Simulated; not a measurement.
# MoH2: from a guess to a relaxed structure, part 2 of 3

Where does this trial cell of MoH2 go when cell and atoms are let free?

DFT PBE, scalar-relativistic, plane waves, PAW. The steps go on from the part before.

## Step 5: Final relaxation

The end of the coarse run is made exact in the group found at a tolerance of 0.06 Å and reduced to its primitive cell.

File input.yaml:

```yaml
crystal:
  lattice:
    - [2.5806208973, 0.0, 0.0]
    - [0.0, 2.5806208973, 0.0]
    - [0.0, 0.0, 4.985832884]
  atoms:
    - { symbol: H, position: [0.5, 0.0, 0.2717344201] }
    - { symbol: H, position: [0.0, 0.5, 0.7282655799] }
    - { symbol: Mo, position: [0.0, 0.0, 0.0] }
basis:
  ecutwfc: 420
kpoints:
  mp_grid: { grid: [18, 18, 10] }
hamiltonian:
  xc: pbe
scf:
  occupations: { method: gaussian, width: 0.1 }
output:
  forces: true
  stress: true
  eigenvalues: true
  write_density: true
  write_potential: true
  elf: true
  volumetric_format: npy
relax:
  adjacent_minimum: "off"
  f_tol: 0.01
  max_steps: 80
  cell: { stress_tol: 0.05 }
```

Launch:

```bash
> dft run input.yaml --threads 1 --pin off --max-ram 2560MiB --backend cpu --events-out ev --progress --plain --runs-dir out
```

Output:

```text
Warning: RAYON_NUM_THREADS=1 ignored (pool sized by the plan → 1); use --threads N
Engine: dft, x86_64-unknown-linux-gnu
Pseudopotentials: kind: paw
Pseudopotential: H, paw, valence charge 1, recommended cutoff 420 eV (normal), H.paw
Pseudopotential: Mo, paw, valence charge 14, recommended cutoff 420 eV (normal), Mo.paw
Functional definition: PBE
  parameter kappa = 0.804
  parameter beta = 0.06672455060314922
  exchange = pbe_x(kappa = kappa, mu = beta*pi^2/3)
  correlation = pbe_c(beta = beta)
Crystal: 3 atoms, lattice volume = 33.204 Å³
Basis set: ecut = 420 eV, 661 PW (Γ), exchange–correlation on 36×36×72 points (8 copies of the dense FFT grid, shifted against one another)
Bands: 12, of which v1, the nominal top of the filled ones, is band 8 counted from 1 (7 counted from 0)
Symmetry: 8 space group operations
Space group: P-4m2 (ITA 115), of the structure as read, at distance tolerance 3.2e-5 Å
k-points: 330 of 3240 (time reversal used)
Non-local potential: H, projectors of the file, l = 0: 2, l = 1: 1
Non-local potential: Mo, projectors of the file, l = 0: 3, l = 1: 2, l = 2: 2, l = 3: 1
PAW form: soft (Blöchl's): semilocal exchange-correlation on the pseudo side does not see the compensation charge
PAW one-centre angular grid: H, 110 points (default); XC on 64 Gauss nodes
PAW one-centre angular grid: Mo, 590 points (default); XC on 64 Gauss nodes
Initial density: superposition of atomic densities (neutral atoms: chi_scale 0, normalization atom), corrected by the library's trained network
Initial wavefunctions: pseudopotential atomic-orbital guess
Functional: x = pbe(κ = 0.804, μ = 0.2195149727645171), c = pbe(β = 0.06672455060314922)
SCF iter   1: F=—  HF=-4986.063970 eV  |F-HF|=—  |Δ(HF+E_count)|=         —  Δρ=9.59e-3  dr2=3.86e-2  ethr=1.77e-3  ⟨swp⟩=5.3  Hψ=23969  notcnv=0
preconditioner: auto → LDOS  [metal: Δε(μ)=0.015 eV  Ē_g=6.951 eV  σ=0.100 eV  W_gap=0.08  n_scr=2 (ndim 8)  ℏωp=18.2 eV  f_vac=0.066  D(μ)=1.47/eV (n_scr^D=16)  β→1.0]
SCF iter   2: F=—  HF=-4986.059746 eV  |F-HF|=—  |Δ(HF+E_count)|=   4.22e-3  Δρ=6.01e-3  dr2=1.10e-2  ethr=2.41e-4  ⟨swp⟩=2.5  Hψ=9977  notcnv=0  defer=26
SCF iter   3: F=—  HF=-4986.056451 eV  |F-HF|=—  |Δ(HF+E_count)|=   3.30e-3  Δρ=7.69e-4  dr2=2.23e-4  ethr=6.90e-5  ⟨swp⟩=2.9  Hψ=6584  notcnv=0  defer=26
SCF iter   4: F=—  HF=-4986.056605 eV  |F-HF|=—  |Δ(HF+E_count)|=   1.54e-4  Δρ=1.39e-4  dr2=9.64e-6  ethr=1.40e-6  ⟨swp⟩=2.1  Hψ=5221  notcnv=0  defer=26
SCF iter   5: F=—  HF=-4986.056625 eV  |F-HF|=—  |Δ(HF+E_count)|=   2.01e-5  Δρ=2.17e-5  dr2=9.42e-8  ethr=6.02e-8  ⟨swp⟩=2.0  Hψ=5275  notcnv=0  defer=26
SCF iter   6: F=-4986.056625 eV  HF=-4986.056625 eV  |F-HF|=1.42e-8  |Δ(HF+E_count)|=   1.08e-7  Δρ=7.52e-6  dr2=2.17e-8  ethr=5.89e-10  ⟨swp⟩=7.3  Hψ=25367  notcnv=0
the search or the solves at the SCF's close seem to have found levels that the self-consistency loop had missed (the run counts 1). By its estimate they hold under 1e-12 electrons; where the run keeps them, the occupations were computed again with them
SCF 1 converged in 6 iterations: F = -4986.056625 eV  dr2 = 2.17e-8
relax step   1: F+E_penalty+E_count = -4986.05662512 eV  Δ(F+E_penalty+E_count) = +0.000e0 eV  max|allowed force component| = 8.793e-2 eV/Å  Δτ_max = 0.0000 Å  P = +0.184 GPa  Ω = 33.204 Å³  (6 SCF iters, dr2 threshold 1.00e-7 eV, accepted)
Crystal: 3 atoms, lattice volume = 33.446 Å³
Initial density: handed on by an earlier stage of this run
Initial wavefunctions: those handed on with the density
iter 1 solved again at ethr=4.76e-6 eV; its pass at ethr=3.10e-3 eV (dr2=7.62e-4 eV) is discarded
SCF iter   1: F=—  HF=-4986.058302 eV  |F-HF|=—  |Δ(HF+E_count)|=         —  Δρ=1.77e-3  dr2=6.72e-4  ethr=4.76e-6  ⟨swp⟩=2.1  Hψ=29072  notcnv=0
preconditioner: auto → LDOS  [metal: Δε(μ)=0.013 eV  Ē_g=6.916 eV  σ=0.100 eV  W_gap=0.08  n_scr=2 (ndim 8)  ℏωp=18.2 eV  f_vac=0.064  D(μ)=1.37/eV (n_scr^D=8)  β→1.0]
SCF iter   2: F=—  HF=-4986.058285 eV  |F-HF|=—  |Δ(HF+E_count)|=   1.73e-5  Δρ=5.05e-4  dr2=8.89e-5  ethr=4.20e-6  ⟨swp⟩=2.2  Hψ=5220  notcnv=0
SCF iter   3: F=—  HF=-4986.058283 eV  |F-HF|=—  |Δ(HF+E_count)|=   2.00e-6  Δρ=1.26e-4  dr2=6.97e-6  ethr=5.55e-7  ⟨swp⟩=2.1  Hψ=5440  notcnv=0
SCF iter   4: F=-4986.058281 eV  HF=-4986.058281 eV  |F-HF|=6.91e-9  |Δ(HF+E_count)|=   1.18e-6  Δρ=1.89e-5  dr2=1.85e-7  ethr=1.87e-9  ⟨swp⟩=7.4  Hψ=25384  notcnv=0
SCF 2 converged in 4 iterations: F = -4986.058281 eV  dr2 = 1.85e-7
relax step   2: F+E_penalty+E_count = -4986.05828146 eV  Δ(F+E_penalty+E_count) = -1.656e-3 eV  max|allowed force component| = 5.650e-2 eV/Å  Δτ_max = 0.0161 Å  P = -0.432 GPa  Ω = 33.446 Å³  energy of the carried Pulay correction = -2.125e-4 eV  (4 SCF iters, dr2 threshold 3.00e-7 eV, accepted)
Crystal: 3 atoms, lattice volume = 33.088 Å³
Basis set: ecut = 420 eV, 653 PW (Γ), exchange–correlation on 36×36×72 points (8 copies of the dense FFT grid, shifted against one another)
iter 1 solved again at ethr=4.42e-6 eV; its pass at ethr=3.10e-3 eV (dr2=7.07e-4 eV) is discarded
SCF iter   1: F=—  HF=-4986.060209 eV  |F-HF|=—  |Δ(HF+E_count)|=         —  Δρ=1.67e-3  dr2=6.73e-4  ethr=4.42e-6  ⟨swp⟩=2.0  Hψ=26010  notcnv=0
preconditioner: auto → LDOS  [metal: Δε(μ)=0.011 eV  Ē_g=6.928 eV  σ=0.100 eV  W_gap=0.06  n_scr=2 (ndim 8)  ℏωp=18.3 eV  f_vac=0.035  D(μ)=1.35/eV (n_scr^D=8)  β→1.0]
SCF iter   2: F=—  HF=-4986.060151 eV  |F-HF|=—  |Δ(HF+E_count)|=   5.81e-5  Δρ=3.48e-4  dr2=3.29e-5  ethr=4.21e-6  ⟨swp⟩=2.1  Hψ=5043  notcnv=0
SCF iter   3: F=—  HF=-4986.060168 eV  |F-HF|=—  |Δ(HF+E_count)|=   1.68e-5  Δρ=7.18e-5  dr2=1.98e-6  ethr=2.06e-7  ⟨swp⟩=2.2  Hψ=5583  notcnv=0
SCF iter   4: F=-4986.060168 eV  HF=-4986.060168 eV  |F-HF|=1.22e-8  |Δ(HF+E_count)|=   2.93e-8  Δρ=2.00e-5  dr2=7.93e-8  ethr=1.87e-9  ⟨swp⟩=10.2  Hψ=28922  notcnv=0
SCF 3 converged in 4 iterations: F = -4986.060168 eV  dr2 = 7.93e-8
relax step   3: F+E_penalty+E_count = -4986.06016806 eV  Δ(F+E_penalty+E_count) = -1.887e-3 eV  max|allowed force component| = 9.667e-3 eV/Å  Δτ_max = 0.0161 Å  P = -0.171 GPa  Ω = 33.088 Å³  energy of the carried Pulay correction = +1.015e-4 eV  (4 SCF iters, dr2 threshold 3.00e-7 eV, accepted)
[... from here on, the SCF cycles and remarks between the steps are left out ...]
relax step   4: F+E_penalty+E_count = -4986.06196110 eV  Δ(F+E_penalty+E_count) = -1.793e-3 eV  max|allowed force component| = 7.939e-3 eV/Å  Δτ_max = 0.0235 Å  P = +0.001 GPa  Ω = 32.527 Å³  energy of the carried Pulay correction = +6.007e-4 eV  (4 SCF iters, dr2 threshold 2.37e-7 eV, accepted)
relax step   5: F+E_penalty+E_count = -4986.06799115 eV  Δ(F+E_penalty+E_count) = -6.030e-3 eV  max|allowed force component| = 3.304e-3 eV/Å  Δτ_max = 0.0699 Å  P = +0.469 GPa  Ω = 30.872 Å³  energy of the carried Pulay correction = +2.123e-3 eV  (6 SCF iters, dr2 threshold 3.00e-7 eV, accepted)
relax step   6: F+E_penalty+E_count = -4986.07510573 eV  Δ(F+E_penalty+E_count) = -7.115e-3 eV  max|allowed force component| = 4.346e-2 eV/Å  Δτ_max = 0.0716 Å  P = +1.114 GPa  Ω = 29.281 Å³  energy of the carried Pulay correction = +3.664e-3 eV  (6 SCF iters, dr2 threshold 3.00e-7 eV, accepted)
relax step   7: F+E_penalty+E_count = -4986.08460322 eV  Δ(F+E_penalty+E_count) = -9.497e-3 eV  max|allowed force component| = 9.377e-2 eV/Å  Δτ_max = 0.0757 Å  P = +1.950 GPa  Ω = 27.747 Å³  energy of the carried Pulay correction = +5.226e-3 eV  (6 SCF iters, dr2 threshold 3.00e-7 eV, accepted)
relax step   8: F+E_penalty+E_count = -4986.10335456 eV  Δ(F+E_penalty+E_count) = -1.875e-2 eV  max|allowed force component| = 1.535e-1 eV/Å  Δτ_max = 0.0771 Å  P = +2.632 GPa  Ω = 26.377 Å³  energy of the carried Pulay correction = +6.688e-3 eV  (6 SCF iters, dr2 threshold 3.00e-7 eV, accepted)
relax step   9: F+E_penalty+E_count = -4986.14957644 eV  Δ(F+E_penalty+E_count) = -4.622e-2 eV  max|allowed force component| = 2.656e-1 eV/Å  Δτ_max = 0.0785 Å  P = +3.086 GPa  Ω = 25.155 Å³  energy of the carried Pulay correction = +8.052e-3 eV  (6 SCF iters, dr2 threshold 3.00e-7 eV, accepted)
relax step  10: F+E_penalty+E_count = -4986.23918615 eV  Δ(F+E_penalty+E_count) = -8.961e-2 eV  max|allowed force component| = 4.910e-1 eV/Å  Δτ_max = 0.0779 Å  P = +4.028 GPa  Ω = 24.047 Å³  energy of the carried Pulay correction = +9.338e-3 eV  (6 SCF iters, dr2 threshold 3.00e-7 eV, accepted)
relax step  11: F+E_penalty+E_count = -4986.34800833 eV  Δ(F+E_penalty+E_count) = -1.088e-1 eV  max|allowed force component| = 7.422e-1 eV/Å  Δτ_max = 0.0861 Å  P = +7.199 GPa  Ω = 22.954 Å³  energy of the carried Pulay correction = +1.066e-2 eV  (6 SCF iters, dr2 threshold 3.00e-7 eV, accepted)
relax step  12: F+E_penalty+E_count = -4986.47024220 eV  Δ(F+E_penalty+E_count) = -1.222e-1 eV  max|allowed force component| = 4.565e-1 eV/Å  Δτ_max = 0.1485 Å  P = -3.968 GPa  Ω = 23.858 Å³  energy of the carried Pulay correction = +9.563e-3 eV  (6 SCF iters, dr2 threshold 3.00e-7 eV, accepted)
relax step  13: F+E_penalty+E_count = -4986.53666560 eV  Δ(F+E_penalty+E_count) = -6.642e-2 eV  max|allowed force component| = 5.604e-1 eV/Å  Δτ_max = 0.1332 Å  P = +9.843 GPa  Ω = 22.176 Å³  energy of the carried Pulay correction = +1.163e-2 eV  (6 SCF iters, dr2 threshold 3.00e-7 eV, accepted)
relax step  14: F+E_penalty+E_count = -4986.49818699 eV  Δ(F+E_penalty+E_count) = +3.848e-2 eV  max|allowed force component| = 2.316e-1 eV/Å  Δτ_max = 0.1934 Å  P = +18.954 GPa  Ω = 21.796 Å³  energy of the carried Pulay correction = +1.211e-2 eV  (6 SCF iters, dr2 threshold 3.00e-7 eV, rejected (line search))
relax step  15: F+E_penalty+E_count = -4986.61205957 eV  Δ(F+E_penalty+E_count) = -7.539e-2 eV  max|allowed force component| = 3.055e-1 eV/Å  Δτ_max = 0.0956 Å  P = -0.100 GPa  Ω = 23.163 Å³  energy of the carried Pulay correction = +1.040e-2 eV  (8 SCF iters, accepted)
relax step  16: F+E_penalty+E_count = -4986.65514241 eV  Δ(F+E_penalty+E_count) = -4.308e-2 eV  max|allowed force component| = 1.673e-1 eV/Å  Δτ_max = 0.1000 Å  P = +0.828 GPa  Ω = 23.120 Å³  energy of the carried Pulay correction = +1.045e-2 eV  (6 SCF iters, dr2 threshold 3.00e-7 eV, accepted)
relax step  17: F+E_penalty+E_count = -4986.66618250 eV  Δ(F+E_penalty+E_count) = -1.104e-2 eV  max|allowed force component| = 1.647e-2 eV/Å  Δτ_max = 0.0907 Å  P = +0.284 GPa  Ω = 23.241 Å³  energy of the carried Pulay correction = +1.031e-2 eV  (5 SCF iters, dr2 threshold 3.00e-7 eV, accepted)
relax step  18: F+E_penalty+E_count = -4986.66628057 eV  Δ(F+E_penalty+E_count) = -9.807e-5 eV  max|allowed force component| = 1.689e-3 eV/Å  Δτ_max = 0.0089 Å  P = -0.013 GPa  Ω = 23.271 Å³  energy of the carried Pulay correction = +1.027e-2 eV  (4 SCF iters, dr2 threshold 3.00e-7 eV, accepted)
relax step  19: F+E_penalty+E_count = -4986.67593679 eV  Δ(F+E_penalty+E_count) = -9.656e-3 eV  max|allowed force component| = 1.671e-3 eV/Å  Δτ_max = 0.0000 Å  P = +0.494 GPa  Ω = 23.271 Å³  stress off target by 8.25e-1 GPa  SCF on the basis re-selected at this cell (its energy is not comparable with the rows above)  (7 SCF iters)
relax step  20: F+E_penalty+E_count = -4986.67619405 eV  Δ(F+E_penalty+E_count) = -2.573e-4 eV  max|allowed force component| = 1.568e-4 eV/Å  Δτ_max = 0.0009 Å  P = +0.065 GPa  Ω = 23.357 Å³  energy of the carried Pulay correction = -1.203e-4 eV  (4 SCF iters, dr2 threshold 3.00e-7 eV, accepted)
relax step  21: F+E_penalty+E_count = -4986.67618259 eV  Δ(F+E_penalty+E_count) = +1.146e-5 eV  max|allowed force component| = 3.651e-6 eV/Å  Δτ_max = 0.0001 Å  P = +0.001 GPa  Ω = 23.370 Å³  energy of the carried Pulay correction = -1.384e-4 eV  (4 SCF iters, dr2 threshold 2.94e-8 eV, accepted)
iter 1 solved again at ethr=2.34e-8 eV; its pass at ethr=3.10e-3 eV (dr2=3.75e-6 eV) is discarded
SCF iter   1: F=—  HF=-4986.676282 eV  |F-HF|=—  |Δ(HF+E_count)|=         —  Δρ=5.26e-5  dr2=2.88e-8  ethr=2.34e-8  ⟨swp⟩=3.2  Hψ=33562  notcnv=0
preconditioner: auto → none  [metal: Δε(μ)=0.011 eV  Ē_g=7.974 eV  σ=0.100 eV  W_gap=0.06  n_scr=6 (ndim 8)  ℏωp=21.7 eV  f_vac=0.000  D(μ)=1.70/eV (n_scr^D=18)]
SCF iter   2: F=—  HF=-4986.676328 eV  |F-HF|=—  |Δ(HF+E_count)|=   4.55e-5  Δρ=2.62e-5  dr2=5.99e-9  ethr=1.80e-10  ⟨swp⟩=2.7  Hψ=6497  notcnv=0
SCF iter   3: F=—  HF=-4986.676329 eV  |F-HF|=—  |Δ(HF+E_count)|=   6.52e-7  Δρ=7.10e-6  dr2=1.42e-9  ethr=3.74e-11  ⟨swp⟩=2.0  Hψ=5268  notcnv=0
SCF iter   4: F=-4986.676329 eV  HF=-4986.676329 eV  |F-HF|=2.64e-11  |Δ(HF+E_count)|=   4.66e-8  Δρ=3.40e-7  dr2=7.38e-12  ethr=1.00e-12  ⟨swp⟩=4.2  Hψ=18564  notcnv=0
SCF 22 converged in 4 iterations: F = -4986.676329 eV  dr2 = 7.38e-12
relax step  22: F+E_penalty+E_count = -4986.67632865 eV  Δ(F+E_penalty+E_count) = -1.461e-4 eV  max|allowed force component| = 4.035e-6 eV/Å  Δτ_max = 0.0000 Å  P = +0.003 GPa  Ω = 23.370 Å³  stress off target by 5.34e-3 GPa  SCF on the basis re-selected at this cell (its energy is not comparable with the rows above)  (4 SCF iters)
basis re-selected at this cell: Δ(F+E_penalty+E_count) = -1.461e-4 eV, ΔP = +0.002 GPa vs the last step (what re-selecting the basis moved, of the pressure what is left beyond the Pulay correction that the steps carried, after the strain that the cell walked since its last selection, with what the two solves' SCF thresholds leave and, on support functions, any second-order correction that the steps lacked; it is no measure of the basis error at this ecutwfc). This SCF's stress stands 5.34e-3 GPa from its target on what of the cell is left free (relax.cell.stress_tol is 5.00e-2 GPa) and its largest allowed force component is 4.04e-6 eV/Å (relax.f_tol is 1.00e-2 eV/Å): within both
SCF converged after 4 iterations
Free energy (F): -4986.676329 eV
Harris-Foulkes:  -4986.676329 eV  (|F-HF|=2.64e-11)
Internal energy: -4986.667836 eV  (E = F + TS)
E sigma→0 (E₀):  -4986.672082 eV
Entropy (-TS):   -0.008493 eV (-2.831 meV/atom)
Fermi energy:    14.814063 eV
--- Per-component energies (eV) ---
  E_band       = -130.379533
  E_kinetic    = 469.328518
  E_local      = -1068.556714  (includes V_loc(G=0)·N_el)
  E_nonlocal   = 146.646537
  E_hartree    = 360.029609
  E_xc         = -201.447986
  E_vxc        = -252.323545  (∫ρ·V_xc dr)
  E_paw        = -3202.576916  (= ΣΔE_a)
  E_vpaw       = -145.531238  (= ΣTr[D̂ρ^β])
  E_aug_tail   = -0.002296  (compensation charges beyond the density's cutoff)
  E_ewald      = -1490.088588
  E_smearing   = -0.008493  (= −TS)
  E_closure    = 0.000000  (closes the sum)
  Σ components = -4986.676329   (vs F -4986.676329, Δ=0.00e0)
--- Forces (eV/Å), atoms counted from 1 ---
  atom   1  H      0.00000000     0.00000000     0.00000404
  atom   2  H     -0.00000000    -0.00000000    -0.00000404
  atom   3  Mo     0.00000000    -0.00000000     0.00000000
  max |Σ_I F_I| component: 1.87e-22 eV/Å
--- Stress (GPa, compression-positive) ---
        0.005345      -0.000000       0.000000
       -0.000000       0.005345      -0.000000
        0.000000      -0.000000      -0.000269
  P = ⅓ Tr σ = 0.0035 GPa (0.035 kbar)
--- Band table (eV; the first three rows and the last of 330) ---
  k-point 0: bands = ["-46.4964", "-20.3064", "-20.3064", "-20.0655", "4.1341", "8.7918", "10.9042", "16.4824", "17.0158", "17.0158", "22.1558", "24.1921"]
  k-point 1: bands = ["-46.4823", "-20.2945", "-20.2945", "-20.1905", "4.4152", "8.9683", "11.1578", "16.4647", "16.4647", "16.5227", "21.4361", "24.8778"]
  k-point 2: bands = ["-46.4451", "-20.5093", "-20.2631", "-20.2631", "5.1878", "9.4905", "11.7670", "15.3349", "15.3349", "16.6301", "19.7309", "22.3860"]
  k-point 329: bands = ["-46.2587", "-21.1122", "-20.5860", "-20.5860", "7.2341", "7.2341", "12.3806", "18.0386", "19.1285", "20.1027", "22.1658", "22.3817"]
--- Relaxed structure (20 steps of the walk, 19 accepted, 2 SCFs on fresh bases) ---
  F+E_penalty+E_count = -4986.67632865 eV   max|allowed force component| = 4.035e-6 eV/Å   (the final SCF, on the basis selected at the relaxed cell)
  cell:  # Å, volume = 23.3701 Å³
    - [2.9546722940881947, -1.5463316665430292e-33, 1.0754736740806766e-31]
    - [-1.5463316665430292e-33, 2.9546722940881947, 0.0]
    - [2.0778456904374906e-31, 0.0, 2.67696554584841]
  atoms:
    - { symbol: H, position: [0.5, -1.8402078350636106e-65, 0.49999950403135013] }
    - { symbol: H, position: [3.3110282017150506e-32, 0.5, 0.5000004959686497] }
    - { symbol: Mo, position: [-1.428357555920534e-32, 1.148125345518306e-81, -2.5514905506200247e-18] }
```

It took 9.4 min on 1 thread of Intel Xeon at 2.50GHz (Skylake/Cascade Lake), shared host; peak memory 0.49 GiB.

Step by step:

| step | energy from step 1 (eV/cell) | largest force component (eV/Å) | pressure (GPa) | volume (Å³) |
| --- | --- | --- | --- | --- |
| 1 | 0.0000 | 0.0879 | 0.18 | 33.20 |
| 2 | -0.0017 | 0.0565 | -0.43 | 33.45 |
| 3 | -0.0035 | 0.0097 | -0.17 | 33.09 |
| 4 | -0.0053 | 0.0079 | 0.00 | 32.53 |
| 5 | -0.0114 | 0.0033 | 0.47 | 30.87 |
| 6 | -0.0185 | 0.0435 | 1.11 | 29.28 |
| 7 | -0.0280 | 0.0938 | 1.95 | 27.75 |
| 8 | -0.0467 | 0.1535 | 2.63 | 26.38 |
| 9 | -0.0930 | 0.2656 | 3.09 | 25.16 |
| 10 | -0.1826 | 0.4910 | 4.03 | 24.05 |
| 11 | -0.2914 | 0.7422 | 7.20 | 22.95 |
| 12 | -0.4136 | 0.4565 | -3.97 | 23.86 |
| 13 | -0.4800 | 0.5604 | 9.84 | 22.18 |
| 14 | -0.4416 | 0.2316 | 18.95 | 21.80 |
| 15 | -0.5554 | 0.3055 | -0.10 | 23.16 |
| 16 | -0.5985 | 0.1673 | 0.83 | 23.12 |
| 17 | -0.6096 | 0.0165 | 0.28 | 23.24 |
| 18 | -0.6097 | 0.0017 | -0.01 | 23.27 |
| 19 | -0.6193 | 0.0017 | 0.49 | 23.27 |
| 20 | -0.6196 | 0.0002 | 0.06 | 23.36 |
| 21 | -0.6196 | 0.0000 | 0.00 | 23.37 |
| 22 | -0.6197 | 0.0000 | 0.00 | 23.37 |

Step 1 is the start. Steps 19, 22 each repeat the geometry before them on a plane-wave basis chosen anew, so the energy can jump there without any move. Step 14 was tried and not accepted.

|  | before | after | change |
| --- | --- | --- | --- |
| a (Å) | 2.581 | 2.955 | +14.5 % |
| b (Å) | 2.581 | 2.955 | +14.5 % |
| c (Å) | 4.986 | 2.677 | -46.3 % |
| volume (Å³/atom) | 11.07 | 7.79 | -29.6 % |
| shortest distance (Å) | 1.871 | 1.994 | +6.6 % |
| space group (0.01 Å) | P-4m2 | P4/mmm | changed |

Density in a lattice plane of the grid's cell (edges 2.95 and 2.68 Å, at 0.000 of the third edge), which holds H and Mo.

Values in e/Å³, 10 rows by 12 columns:
```
6.43 5.95 4.15 1.85 0.60 0.34 0.29 0.34 0.60 1.85 4.15 5.95
4.78 3.96 2.33 0.99 0.44 0.34 0.33 0.34 0.44 0.99 2.33 3.96
1.97 1.57 0.92 0.52 0.41 0.46 0.51 0.46 0.41 0.52 0.92 1.57
0.69 0.60 0.47 0.41 0.51 0.80 1.04 0.80 0.51 0.41 0.47 0.60
0.43 0.41 0.38 0.40 0.59 1.15 1.68 1.15 0.59 0.40 0.38 0.41
0.69 0.60 0.47 0.41 0.51 0.80 1.04 0.80 0.51 0.41 0.47 0.60
1.97 1.57 0.92 0.52 0.41 0.46 0.51 0.46 0.41 0.52 0.92 1.57
4.78 3.96 2.33 0.99 0.44 0.34 0.33 0.34 0.44 0.99 2.33 3.96
6.43 5.95 4.15 1.85 0.60 0.34 0.29 0.34 0.60 1.85 4.15 5.95
6.31 6.42 5.04 2.39 0.71 0.36 0.30 0.36 0.71 2.39 5.04 6.42
```
Columns run along the first of these edges and rows up along the second, over one cell in 12 and 10 even steps from the bottom left corner. Atoms in the plane (fractional): H at (0.50, 0.50), Mo at (1.00, 1.00).

ELF in the same plane.

Ten even steps from '0' (0.19) to '9' (0.99):
```
234666531001110013566643
455665320001110002356655
666654210012221001245666
776542000123332100024567
655320000245654200002355
433210013578887531001233
221101135789998753110112
111111357899999875311111
111122458999999985422111
111111357899999875311111
221101135789998753110112
433210013578887531001233
655320000245654200002355
776542000123332100024567
666654210012221001245666
455665320001110002356655
234666531001110013566643
023566531111111113566532
```
Columns run along the first of these edges and rows up along the second, over one cell in 24 and 18 even steps from the bottom left corner. Atoms in the plane (fractional): H at (0.50, 0.50), Mo at (1.00, 1.00).

Both are smooth fields of the valence electrons: close to the nuclei they are not physical.

Outside the cores ELF peaks at 0.99 at H.

[end of part 2 of 3]
